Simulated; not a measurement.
# TaRu5: one candidate of a structure search, part 2 of 4

Where does this trial cell of TaRu5 go when cell and atoms are let free?

DFT PBE, scalar-relativistic, plane waves, PAW.

### Step 3. Rough relaxation on the coarse mesh

The input, input.yaml:

```yaml
crystal:
  lattice:
    - [2.70111748, 0.0, 0.0]
    - [0.0, 2.70111748, 0.0]
    - [0.0, 0.0, 11.45987092]
  atoms:
    - { symbol: Ta, position: [0.0, 0.0, 0.0] }
    - { symbol: Ru, position: [0.0, 0.0, 0.66666667] }
    - { symbol: Ru, position: [0.5, 0.5, 0.83333333] }
    - { symbol: Ru, position: [0.5, 0.5, 0.16666667] }
    - { symbol: Ru, position: [0.0, 0.0, 0.33333333] }
    - { symbol: Ru, position: [0.5, 0.5, 0.5] }
basis:
  ecutwfc: 420
kpoints:
  mp_grid: { grid: [6, 6, 2] }
hamiltonian:
  xc: pbe
scf:
  occupations: { method: gaussian, width: 0.1 }
  lower_state_search: "off"
output:
  forces: true
  stress: true
  eigenvalues: true
relax:
  adjacent_minimum: "off"
  f_tol: 0.04
  max_steps: 70
  cell: { stress_tol: 0.4 }
```

On the command line:

```sh
> dft run input.yaml --threads 1 --pin off --max-ram 2560MiB --backend cpu --events-out ev --progress --plain --runs-dir out
```

Standard output:

```text
Warning: RAYON_NUM_THREADS=1 ignored (pool sized by the plan → 1); use --threads N
Engine: dft, x86_64-unknown-linux-gnu
Pseudopotentials: kind: paw
Pseudopotential: Ta, paw, valence charge 13, recommended cutoff 420 eV (normal), Ta.paw
Pseudopotential: Ru, paw, valence charge 16, recommended cutoff 420 eV (normal), Ru.paw
Functional definition: PBE
  parameter kappa = 0.804
  parameter beta = 0.06672455060314922
  exchange = pbe_x(kappa = kappa, mu = beta*pi^2/3)
  correlation = pbe_c(beta = beta)
Crystal: 6 atoms, lattice volume = 83.612 Å³
Basis set: ecut = 420 eV, 1651 PW (Γ), exchange–correlation on 40×40×160 points (8 copies of the dense FFT grid, shifted against one another)
Bands: 56, of which v1, the nominal top of the filled ones, is band 47 counted from 1 (46 counted from 0)
Symmetry: 16 space group operations
Space group: P4/mmm (ITA 123), of the structure as read, at distance tolerance 4.4e-5 Å
k-points: 20 of 72
Non-local potential: Ta, projectors of the file, l = 0: 3, l = 1: 2, l = 2: 2, l = 3: 1
Non-local potential: Ru, projectors of the file, l = 0: 3, l = 1: 2, l = 2: 2, l = 3: 1
PAW form: soft (Blöchl's): semilocal exchange-correlation on the pseudo side does not see the compensation charge
PAW one-centre angular grid: Ta, 590 points (default); XC on 64 Gauss nodes
PAW one-centre angular grid: Ru, 590 points (default); XC on 64 Gauss nodes
Initial density: superposition of atomic densities (neutral atoms: chi_scale 0, normalization atom), corrected by the library's trained network
Initial wavefunctions: pseudopotential atomic-orbital guess
Functional: x = pbe(κ = 0.804, μ = 0.2195149727645171), c = pbe(β = 0.06672455060314922)
SCF iter   1: F=—  HF=-39324.949445 eV  |F-HF|=—  |Δ(HF+E_count)|=         —  Δρ=2.08e-2  dr2=2.61e0  ethr=1.77e-3  ⟨swp⟩=5.1  Hψ=3530  notcnv=0
preconditioner: auto → Kerker (q_TF=auto, 2.777 Å⁻¹)  [metal: Δε(μ)=0.018 eV  Ē_g=4.886 eV  σ=0.100 eV  W_gap=0.10  n_scr=30 (ndim 8)  ℏωp=27.2 eV  f_vac=0.000  D(μ)=7.02/eV (n_scr^D=86)]
SCF iter   2: F=—  HF=-39324.904730 eV  |F-HF|=—  |Δ(HF+E_count)|=   4.47e-2  Δρ=9.77e-3  dr2=8.25e-1  ethr=1.77e-3  ⟨swp⟩=1.0  Hψ=1300  notcnv=0
SCF iter   3: F=—  HF=-39324.884795 eV  |F-HF|=—  |Δ(HF+E_count)|=   1.99e-2  Δρ=1.79e-3  dr2=1.96e-2  ethr=8.87e-4  ⟨swp⟩=1.1  Hψ=1072  notcnv=0
SCF iter   4: F=—  HF=-39324.883698 eV  |F-HF|=—  |Δ(HF+E_count)|=   1.10e-3  Δρ=4.54e-4  dr2=9.14e-4  ethr=2.11e-5  ⟨swp⟩=1.2  Hψ=1077  notcnv=0
SCF iter   5: F=—  HF=-39324.883682 eV  |F-HF|=—  |Δ(HF+E_count)|=   1.58e-5  Δρ=1.25e-4  dr2=1.11e-5  ethr=9.82e-7  ⟨swp⟩=1.2  Hψ=1090  notcnv=0
SCF iter   6: F=—  HF=-39324.883661 eV  |F-HF|=—  |Δ(HF+E_count)|=   2.16e-5  Δρ=2.84e-5  dr2=7.59e-7  ethr=1.20e-8  ⟨swp⟩=2.0  Hψ=1972  notcnv=0
SCF iter   7: F=-39324.883661 eV  HF=-39324.883661 eV  |F-HF|=4.83e-8  |Δ(HF+E_count)|=   2.77e-8  Δρ=7.58e-6  dr2=6.78e-8  ethr=1.08e-10  ⟨swp⟩=8.2  Hψ=4511  notcnv=0
SCF 1 converged in 7 iterations: F = -39324.883661 eV  dr2 = 6.78e-8
relax step   1: F+E_penalty+E_count = -39324.88366052 eV  Δ(F+E_penalty+E_count) = +0.000e0 eV  max|allowed force component| = 1.877e0 eV/Å  Δτ_max = 0.0000 Å  P = +14.592 GPa  Ω = 83.612 Å³  (7 SCF iters, dr2 threshold 1.00e-7 eV, accepted)
Crystal: 6 atoms, lattice volume = 91.629 Å³
Basis set: ecut = 420 eV, 1819 PW (Γ), exchange–correlation on 40×40×160 points (8 copies of the dense FFT grid, shifted against one another)
Initial density: handed on by an earlier stage of this run
Initial wavefunctions: those handed on with the density
SCF iter   1: F=—  HF=-39326.460832 eV  |F-HF|=—  |Δ(HF+E_count)|=         —  Δρ=6.96e-2  dr2=5.34e1  ethr=3.10e-3  ⟨swp⟩=5.6  Hψ=3402  notcnv=0
preconditioner: auto → Kerker (q_TF=auto, 2.735 Å⁻¹)  [metal: Δε(μ)=0.020 eV  Ē_g=4.552 eV  σ=0.100 eV  W_gap=0.11  n_scr=30 (ndim 8)  ℏωp=26.0 eV  f_vac=0.000  D(μ)=7.80/eV (n_scr^D=94)]
SCF iter   2: F=—  HF=-39325.681178 eV  |F-HF|=—  |Δ(HF+E_count)|=   7.80e-1  Δρ=3.70e-2  dr2=1.76e1  ethr=3.10e-3  ⟨swp⟩=1.2  Hψ=1313  notcnv=0
SCF iter   3: F=—  HF=-39325.208448 eV  |F-HF|=—  |Δ(HF+E_count)|=   4.73e-1  Δρ=1.21e-2  dr2=1.45e0  ethr=3.10e-3  ⟨swp⟩=2.2  Hψ=1353  notcnv=0
SCF iter   4: F=—  HF=-39325.167095 eV  |F-HF|=—  |Δ(HF+E_count)|=   4.14e-2  Δρ=3.39e-3  dr2=3.13e-2  ethr=1.56e-3  ⟨swp⟩=1.2  Hψ=1302  notcnv=0  defer=41
SCF iter   5: F=—  HF=-39325.166050 eV  |F-HF|=—  |Δ(HF+E_count)|=   1.05e-3  Δρ=6.96e-4  dr2=2.59e-3  ethr=3.37e-5  ⟨swp⟩=1.3  Hψ=1093  notcnv=0  defer=41
SCF iter   6: F=—  HF=-39325.165966 eV  |F-HF|=—  |Δ(HF+E_count)|=   8.40e-5  Δρ=1.85e-4  dr2=2.65e-5  ethr=2.79e-6  ⟨swp⟩=1.2  Hψ=1088  notcnv=0  defer=41
SCF iter   7: F=—  HF=-39325.166155 eV  |F-HF|=—  |Δ(HF+E_count)|=   1.89e-4  Δρ=5.89e-5  dr2=1.10e-5  ethr=2.85e-8  ⟨swp⟩=2.0  Hψ=2000  notcnv=0  defer=41
SCF iter   8: F=-39325.166155 eV  HF=-39325.166155 eV  |F-HF|=2.53e-7  |Δ(HF+E_count)|=   4.16e-7  Δρ=1.49e-5  dr2=3.46e-7  ethr=6.45e-10  ⟨swp⟩=7.9  Hψ=4275  notcnv=0
SCF 2 converged in 8 iterations: F = -39325.166155 eV  dr2 = 3.46e-7
relax step   2: F+E_penalty+E_count = -39325.16615451 eV  Δ(F+E_penalty+E_count) = -2.825e-1 eV  max|allowed force component| = 6.410e-1 eV/Å  Δτ_max = 0.1961 Å  P = -11.425 GPa  Ω = 91.629 Å³  energy of the carried Pulay correction = -3.590e-3 eV  (8 SCF iters, dr2 threshold 6.00e-7 eV, accepted)
Crystal: 6 atoms, lattice volume = 88.512 Å³
Basis set: ecut = 420 eV, 1755 PW (Γ), exchange–correlation on 40×40×160 points (8 copies of the dense FFT grid, shifted against one another)
SCF iter   1: F=—  HF=-39325.463442 eV  |F-HF|=—  |Δ(HF+E_count)|=         —  Δρ=2.25e-2  dr2=5.44e0  ethr=3.10e-3  ⟨swp⟩=5.7  Hψ=3489  notcnv=0
preconditioner: auto → Kerker (q_TF=auto, 2.751 Å⁻¹)  [metal: Δε(μ)=0.026 eV  Ē_g=4.537 eV  σ=0.100 eV  W_gap=0.14  n_scr=30 (ndim 8)  ℏωp=26.5 eV  f_vac=0.000  D(μ)=7.66/eV (n_scr^D=94)]
SCF iter   2: F=—  HF=-39325.376031 eV  |F-HF|=—  |Δ(HF+E_count)|=   8.74e-2  Δρ=1.11e-2  dr2=1.69e0  ethr=3.10e-3  ⟨swp⟩=1.0  Hψ=1300  notcnv=0
SCF iter   3: F=—  HF=-39325.334146 eV  |F-HF|=—  |Δ(HF+E_count)|=   4.19e-2  Δρ=2.30e-3  dr2=7.84e-2  ethr=1.82e-3  ⟨swp⟩=1.1  Hψ=1073  notcnv=0
SCF iter   4: F=—  HF=-39325.331523 eV  |F-HF|=—  |Δ(HF+E_count)|=   2.62e-3  Δρ=5.25e-4  dr2=6.61e-4  ethr=8.43e-5  ⟨swp⟩=1.2  Hψ=1121  notcnv=0
SCF iter   5: F=—  HF=-39325.331491 eV  |F-HF|=—  |Δ(HF+E_count)|=   3.24e-5  Δρ=1.33e-4  dr2=3.50e-5  ethr=7.11e-7  ⟨swp⟩=2.3  Hψ=1713  notcnv=0
SCF iter   6: F=—  HF=-39325.331629 eV  |F-HF|=—  |Δ(HF+E_count)|=   1.38e-4  Δρ=2.90e-5  dr2=8.04e-7  ethr=3.76e-8  ⟨swp⟩=1.7  Hψ=1393  notcnv=0  defer=22
SCF iter   7: F=-39325.331629 eV  HF=-39325.331629 eV  |F-HF|=5.08e-8  |Δ(HF+E_count)|=   1.10e-7  Δρ=8.64e-6  dr2=8.24e-8  ethr=6.45e-10  ⟨swp⟩=8.3  Hψ=4397  notcnv=0
SCF 3 converged in 7 iterations: F = -39325.331629 eV  dr2 = 8.24e-8
relax step   3: F+E_penalty+E_count = -39325.33162906 eV  Δ(F+E_penalty+E_count) = -1.655e-1 eV  max|allowed force component| = 3.997e-1 eV/Å  Δτ_max = 0.0421 Å  P = -3.161 GPa  Ω = 88.512 Å³  energy of the carried Pulay correction = -2.234e-3 eV  (7 SCF iters, dr2 threshold 6.00e-7 eV, accepted)
Crystal: 6 atoms, lattice volume = 87.517 Å³
Basis set: ecut = 420 eV, 1723 PW (Γ), exchange–correlation on 40×40×160 points (8 copies of the dense FFT grid, shifted against one another)
iter 1 solved again at ethr=4.49e-4 eV; its pass at ethr=3.10e-3 eV (dr2=4.18e-1 eV) is discarded
SCF iter   1: F=—  HF=-39325.361193 eV  |F-HF|=—  |Δ(HF+E_count)|=         —  Δρ=6.30e-3  dr2=4.15e-1  ethr=4.49e-4  ⟨swp⟩=1.0  Hψ=4408  notcnv=0
preconditioner: auto → Kerker (q_TF=auto, 2.756 Å⁻¹)  [metal: Δε(μ)=0.019 eV  Ē_g=4.627 eV  σ=0.100 eV  W_gap=0.11  n_scr=30 (ndim 8)  ℏωp=26.6 eV  f_vac=0.000  D(μ)=7.52/eV (n_scr^D=94)]
SCF iter   2: F=—  HF=-39325.354462 eV  |F-HF|=—  |Δ(HF+E_count)|=   6.73e-3  Δρ=3.21e-3  dr2=1.43e-1  ethr=4.46e-4  ⟨swp⟩=1.0  Hψ=1120  notcnv=0
SCF iter   3: F=—  HF=-39325.350946 eV  |F-HF|=—  |Δ(HF+E_count)|=   3.52e-3  Δρ=5.84e-4  dr2=3.04e-3  ethr=1.53e-4  ⟨swp⟩=1.0  Hψ=1120  notcnv=0
SCF iter   4: F=—  HF=-39325.350840 eV  |F-HF|=—  |Δ(HF+E_count)|=   1.06e-4  Δρ=1.37e-4  dr2=8.23e-5  ethr=3.27e-6  ⟨swp⟩=1.1  Hψ=1123  notcnv=0
SCF iter   5: F=—  HF=-39325.350942 eV  |F-HF|=—  |Δ(HF+E_count)|=   1.02e-4  Δρ=3.59e-5  dr2=3.82e-6  ethr=8.85e-8  ⟨swp⟩=1.5  Hψ=1234  notcnv=0
SCF iter   6: F=-39325.350942 eV  HF=-39325.350942 eV  |F-HF|=1.04e-7  |Δ(HF+E_count)|=   8.66e-8  Δρ=9.26e-6  dr2=1.33e-7  ethr=6.45e-10  ⟨swp⟩=5.4  Hψ=4514  notcnv=0
SCF 4 converged in 6 iterations: F = -39325.350942 eV  dr2 = 1.33e-7
relax step   4: F+E_penalty+E_count = -39325.35094176 eV  Δ(F+E_penalty+E_count) = -1.931e-2 eV  max|allowed force component| = 2.108e-1 eV/Å  Δτ_max = 0.0152 Å  P = -0.012 GPa  Ω = 87.517 Å³  energy of the carried Pulay correction = -1.790e-3 eV  (6 SCF iters, dr2 threshold 6.00e-7 eV, accepted)
Crystal: 6 atoms, lattice volume = 87.602 Å³
iter 1 solved again at ethr=3.41e-5 eV; its pass at ethr=3.10e-3 eV (dr2=3.17e-2 eV) is discarded
SCF iter   1: F=—  HF=-39325.357545 eV  |F-HF|=—  |Δ(HF+E_count)|=         —  Δρ=2.22e-3  dr2=3.14e-2  ethr=3.41e-5  ⟨swp⟩=1.0  Hψ=3334  notcnv=0
preconditioner: auto → Kerker (q_TF=auto, 2.756 Å⁻¹)  [metal: Δε(μ)=0.009 eV  Ē_g=4.644 eV  σ=0.100 eV  W_gap=0.05  n_scr=30 (ndim 8)  ℏωp=26.6 eV  f_vac=0.000  D(μ)=7.06/eV (n_scr^D=84)]
SCF iter   2: F=—  HF=-39325.356902 eV  |F-HF|=—  |Δ(HF+E_count)|=   6.43e-4  Δρ=1.24e-3  dr2=1.13e-2  ethr=3.37e-5  ⟨swp⟩=1.0  Hψ=1120  notcnv=0
SCF iter   3: F=—  HF=-39325.356504 eV  |F-HF|=—  |Δ(HF+E_count)|=   3.98e-4  Δρ=2.04e-4  dr2=1.76e-4  ethr=1.22e-5  ⟨swp⟩=1.0  Hψ=1120  notcnv=0
SCF iter   4: F=—  HF=-39325.356587 eV  |F-HF|=—  |Δ(HF+E_count)|=   8.31e-5  Δρ=4.93e-5  dr2=3.85e-6  ethr=1.90e-7  ⟨swp⟩=1.4  Hψ=1131  notcnv=0
iter 5 did not close the SCF: its close was put off for the readings that it lacked (scf_convergence_deferred on its scf_iter line)
SCF iter   5: F=-39325.356587 eV  HF=-39325.356587 eV  |F-HF|=1.88e-7  |Δ(HF+E_count)|=   3.44e-8  Δρ=1.40e-5  dr2=2.44e-7  ethr=4.14e-9  ⟨swp⟩=2.0  Hψ=1492  notcnv=0
SCF iter   6: F=-39325.356587 eV  HF=-39325.356587 eV  |F-HF|=1.28e-8  |Δ(HF+E_count)|=   3.74e-8  Δρ=4.01e-6  dr2=1.84e-8  ethr=2.63e-10  ⟨swp⟩=2.5  Hψ=4225  notcnv=0
SCF 5 converged in 6 iterations: F = -39325.356587 eV  dr2 = 1.84e-8
relax step   5: F+E_penalty+E_count = -39325.35658732 eV  Δ(F+E_penalty+E_count) = -5.646e-3 eV  max|allowed force component| = 3.127e-2 eV/Å  Δτ_max = 0.0132 Å  P = -0.072 GPa  Ω = 87.602 Å³  energy of the carried Pulay correction = -1.828e-3 eV  (6 SCF iters, dr2 threshold 6.00e-7 eV, accepted)
Initial wavefunctions: pseudopotential atomic-orbital guess (no wavefunctions were taken with the density)
iter 1 solved again at ethr=9.73e-8 eV; its pass at ethr=3.10e-3 eV (dr2=9.04e-5 eV) is discarded
SCF iter   1: F=—  HF=-39325.358096 eV  |F-HF|=—  |Δ(HF+E_count)|=         —  Δρ=2.38e-4  dr2=2.64e-6  ethr=9.73e-8  ⟨swp⟩=3.0  Hψ=6589  notcnv=0
preconditioner: auto → Kerker (q_TF=auto, 2.756 Å⁻¹)  [metal: Δε(μ)=0.014 eV  Ē_g=4.640 eV  σ=0.100 eV  W_gap=0.08  n_scr=30 (ndim 8)  ℏωp=26.6 eV  f_vac=0.000  D(μ)=6.99/eV (n_scr^D=84)]
SCF iter   2: F=—  HF=-39325.358242 eV  |F-HF|=—  |Δ(HF+E_count)|=   1.46e-4  Δρ=1.22e-4  dr2=7.03e-7  ethr=2.83e-9  ⟨swp⟩=1.9  Hψ=1265  notcnv=0
iter 3 did not close the SCF: its close was put off for the readings that it lacked (scf_convergence_deferred on its scf_iter line)
SCF iter   3: F=-39325.358259 eV  HF=-39325.358259 eV  |F-HF|=4.15e-10  |Δ(HF+E_count)|=   1.70e-5  Δρ=2.94e-6  dr2=3.23e-9  ethr=7.56e-10  ⟨swp⟩=2.7  Hψ=2043  notcnv=0
iter 4 did not close the SCF: its close was put off for the readings that it lacked (scf_convergence_deferred on its scf_iter line)
SCF iter   4: F=-39325.358259 eV  HF=-39325.358259 eV  |F-HF|=1.60e-10  |Δ(HF+E_count)|=   2.02e-9  Δρ=5.59e-7  dr2=3.14e-10  ethr=3.47e-12  ⟨swp⟩=2.2  Hψ=1890  notcnv=0
iter 5 did not close the SCF: its close was put off for the readings that it lacked (scf_convergence_deferred on its scf_iter line)
SCF iter   5: F=-39325.358259 eV  HF=-39325.358259 eV  |F-HF|=2.18e-11  |Δ(HF+E_count)|=  1.46e-11  Δρ=1.16e-7  dr2=3.16e-11  ethr=1.00e-12  ⟨swp⟩=1.1  Hψ=1121  notcnv=0
SCF iter   6: F=-39325.358259 eV  HF=-39325.358259 eV  |F-HF|=1.46e-11  |Δ(HF+E_count)|=    0.00e0  Δρ=2.96e-8  dr2=2.62e-12  ethr=1.00e-12  ⟨swp⟩=1.9  Hψ=2399  notcnv=0
SCF 6 converged in 6 iterations: F = -39325.358259 eV  dr2 = 2.62e-12
relax step   6: F+E_penalty+E_count = -39325.35825913 eV  Δ(F+E_penalty+E_count) = -1.672e-3 eV  max|allowed force component| = 3.148e-2 eV/Å  Δτ_max = 0.0000 Å  P = -0.081 GPa  Ω = 87.602 Å³  stress off target by 1.56e-1 GPa  SCF on the basis re-selected at this cell (its energy is not comparable with the rows above)  (6 SCF iters)
basis re-selected at this cell: Δ(F+E_penalty+E_count) = -1.672e-3 eV, ΔP = -0.009 GPa vs the last step (what re-selecting the basis moved, of the pressure what is left beyond the Pulay correction that the steps carried, after the strain that the cell walked since its last selection, with what the two solves' SCF thresholds leave and, on support functions, any second-order correction that the steps lacked; it is no measure of the basis error at this ecutwfc). This SCF's stress stands 1.56e-1 GPa from its target on what of the cell is left free (relax.cell.stress_tol is 4.00e-1 GPa) and its largest allowed force component is 3.15e-2 eV/Å (relax.f_tol is 4.00e-2 eV/Å): within both
SCF converged after 6 iterations
Free energy (F): -39325.358259 eV
Harris-Foulkes:  -39325.358259 eV  (|F-HF|=1.46e-11)
Internal energy: -39325.323293 eV  (E = F + TS)
E sigma→0 (E₀):  -39325.340776 eV
Entropy (-TS):   -0.034966 eV (-5.828 meV/atom)
Fermi energy:    21.927385 eV
--- Per-component energies (eV) ---
  E_band       = -440.716232
  E_kinetic    = 2933.916864
  E_local      = -7681.907899  (includes V_loc(G=0)·N_el)
  E_nonlocal   = 1729.908219
  E_hartree    = 2598.701383
  E_xc         = -1170.337455
  E_vxc        = -1398.971742  (∫ρ·V_xc dr)
  E_paw        = -25700.141371  (= ΣΔE_a)
  E_vpaw       = -1221.063643  (= ΣTr[D̂ρ^β])
  E_aug_tail   = -0.000740  (compensation charges beyond the density's cutoff)
  E_ewald      = -12035.462294
  E_smearing   = -0.034966  (= −TS)
  E_closure    = 0.000000  (closes the sum)
  Σ components = -39325.358259   (vs F -39325.358259, Δ=0.00e0)
--- Forces (eV/Å), atoms counted from 1 ---
  atom   1  Ta     0.00000000     0.00000000     0.00000000
  atom   2  Ru     0.00000000     0.00000000    -0.01391177
  atom   3  Ru     0.00000000     0.00000000    -0.03148218
  atom   4  Ru    -0.00000000    -0.00000000     0.03148218
  atom   5  Ru    -0.00000000    -0.00000000     0.01391177
  atom   6  Ru    -0.00000000    -0.00000000     0.00000000
  max |Σ_I F_I| component: 1.73e-18 eV/Å
--- Stress (GPa, compression-positive) ---
       -0.156129       0.000000      -0.000000
        0.000000      -0.156129      -0.000000
       -0.000000      -0.000000       0.069417
  P = ⅓ Tr σ = -0.0809 GPa (-0.809 kbar)
--- Band table (eV; the first three rows and the last of 20) ---
  k-point 0: bands = ["-51.0504", "-51.0315", "-50.7901", "-50.7072", "-50.7046", "-45.6783", "-21.2669", "-21.1396", "-20.8783", "-20.8783", "-20.8353", "-20.8353", "-20.7803", "-20.5824", "-20.5411", "-20.5411", "-20.4640", "-20.4381", "-20.4381", "-20.4227", "-20.4227", "-12.2756", "-11.6647", "-11.6647", "14.0658", "15.4169", "15.6612", "15.9944", "16.4043", "16.5777", "16.8645", "16.9008", "17.6761", "18.9407", "19.1802", "19.4986", "19.4986", "20.0685", "20.0685", "20.2947", "20.9894", "20.9894", "21.1594", "21.3522", "21.5210", "21.7736", "21.9226", "22.5035", "22.5048", "22.5048", "22.5098", "23.0706", "23.0860", "23.2872", "23.2872", "23.3627"]
  k-point 1: bands = ["-51.0504", "-51.0315", "-50.7901", "-50.7075", "-50.7042", "-45.6784", "-21.2660", "-21.1416", "-20.8783", "-20.8783", "-20.8353", "-20.8353", "-20.7762", "-20.5881", "-20.5410", "-20.5410", "-20.4614", "-20.4387", "-20.4387", "-20.4222", "-20.4222", "-12.2756", "-11.6647", "-11.6647", "14.3082", "14.6517", "16.0994", "16.3459", "16.4486", "16.5058", "16.7506", "16.8144", "17.9358", "18.4551", "19.5401", "19.5401", "19.5794", "19.9486", "19.9486", "20.1903", "20.7031", "21.2390", "21.2390", "21.3022", "21.5265", "21.7621", "21.7911", "22.1144", "22.1144", "22.5298", "22.5593", "23.0559", "23.3790", "23.5658", "23.5658", "24.3732"]
  k-point 2: bands = ["-51.0319", "-51.0169", "-50.7825", "-50.7006", "-50.6992", "-45.6587", "-21.2272", "-21.1658", "-21.0387", "-20.9776", "-20.8508", "-20.8156", "-20.7001", "-20.6834", "-20.5782", "-20.5350", "-20.5346", "-20.4911", "-20.4420", "-20.4391", "-20.4289", "-12.2443", "-11.9576", "-11.6398", "14.8166", "15.9046", "16.1153", "16.4396", "16.8583", "16.9535", "17.2805", "17.4784", "18.2081", "19.0090", "19.2951", "19.3325", "19.6854", "19.9098", "20.0595", "20.2448", "20.3837", "20.5838", "20.7377", "20.9105", "21.0377", "21.6375", "21.7444", "21.7839", "21.8056", "22.4682", "22.6730", "22.6915", "22.8247", "23.2966", "23.6889", "25.2091"]
  k-point 19: bands = ["-50.9311", "-50.9308", "-50.7228", "-50.6401", "-50.6400", "-45.5215", "-21.3394", "-21.3394", "-21.2639", "-21.2639", "-20.9140", "-20.9140", "-20.8884", "-20.8817", "-20.7718", "-20.7718", "-20.7250", "-20.7250", "-20.7062", "-20.6598", "-20.6584", "-12.6252", "-12.6252", "-12.0341", "16.1078", "16.2672", "16.4221", "16.4890", "16.6603", "16.6603", "16.9970", "16.9970", "17.5603", "17.7270", "18.7928", "18.7928", "19.2728", "19.2728", "21.5157", "21.9876", "22.4998", "22.4998", "23.0520", "23.0749", "23.0749", "23.1344", "23.4965", "23.6601", "23.6628", "23.8691", "23.9463", "23.9474", "25.7262", "27.5040", "27.5040", "27.7872"]
--- Relaxed structure (5 steps of the walk, 5 accepted, 1 SCFs on fresh bases) ---
  F+E_penalty+E_count = -39325.35825913 eV   max|allowed force component| = 3.148e-2 eV/Å   (the final SCF, on the basis selected at the relaxed cell)
  cell:  # Å, volume = 87.6015 Å³
    - [2.7585892878935305, 1.6655452535424774e-33, -1.3495418679879143e-33]
    - [7.138051086610618e-34, 2.7585892878935305, 8.402080966531248e-34]
    - [-3.706669730294583e-33, 3.5647010560916785e-33, 11.511649159530633]
  atoms:
    - { symbol: Ta, position: [-2.9564934319925137e-32, -1.5262919209289358e-34, -7.568686803222767e-20] }
    - { symbol: Ru, position: [2.7084488562684753e-33, 1.3480388498715431e-34, 0.6645217475390425] }
    - { symbol: Ru, position: [0.5, 0.5, 0.8187973081251307] }
    - { symbol: Ru, position: [0.5, 0.5, 0.1812026918748693] }
    - { symbol: Ru, position: [2.8154005244252362e-33, 1.3480388498715423e-34, 0.3354782524609576] }
    - { symbol: Ru, position: [0.5, 0.5, 0.5] }
```

Run time: 36 s. Hardware: 1 thread of AMD EPYC 7R43 (Zen 3), shared host; peak memory 0.45 GiB.

The steps of the relaxation:

| step | E - E(step 1) (eV/cell) | largest force component (eV/Å) | pressure (GPa) | volume (Å³) |
| --- | --- | --- | --- | --- |
| 1 | 0.0000 | 1.8767 | 14.59 | 83.61 |
| 2 | -0.2825 | 0.6410 | -11.42 | 91.63 |
| 3 | -0.4480 | 0.3997 | -3.16 | 88.51 |
| 4 | -0.4673 | 0.2108 | -0.01 | 87.52 |
| 5 | -0.4729 | 0.0313 | -0.07 | 87.60 |
| 6 | -0.4746 | 0.0315 | -0.08 | 87.60 |

Step 1 is the start. Step 6 repeats the geometry before it on a plane-wave basis chosen anew for that cell, so its energy need not be comparable with the rows above.

|  | before | after | change |
| --- | --- | --- | --- |
| a (Å) | 2.701 | 2.759 | +2.1 % |
| b (Å) | 2.701 | 2.759 | +2.1 % |
| c (Å) | 11.460 | 11.512 | +0.5 % |
| volume (Å³/atom) | 13.94 | 14.60 | +4.8 % |
| shortest distance (Å) | 2.701 | 2.638 | -2.3 % |
| space group (0.01 Å) | P4/mmm | P4/mmm | same |

The run keeps the 16 symmetry operations of the start, so it could not have lowered the symmetry.

[end of part 2 of 4]
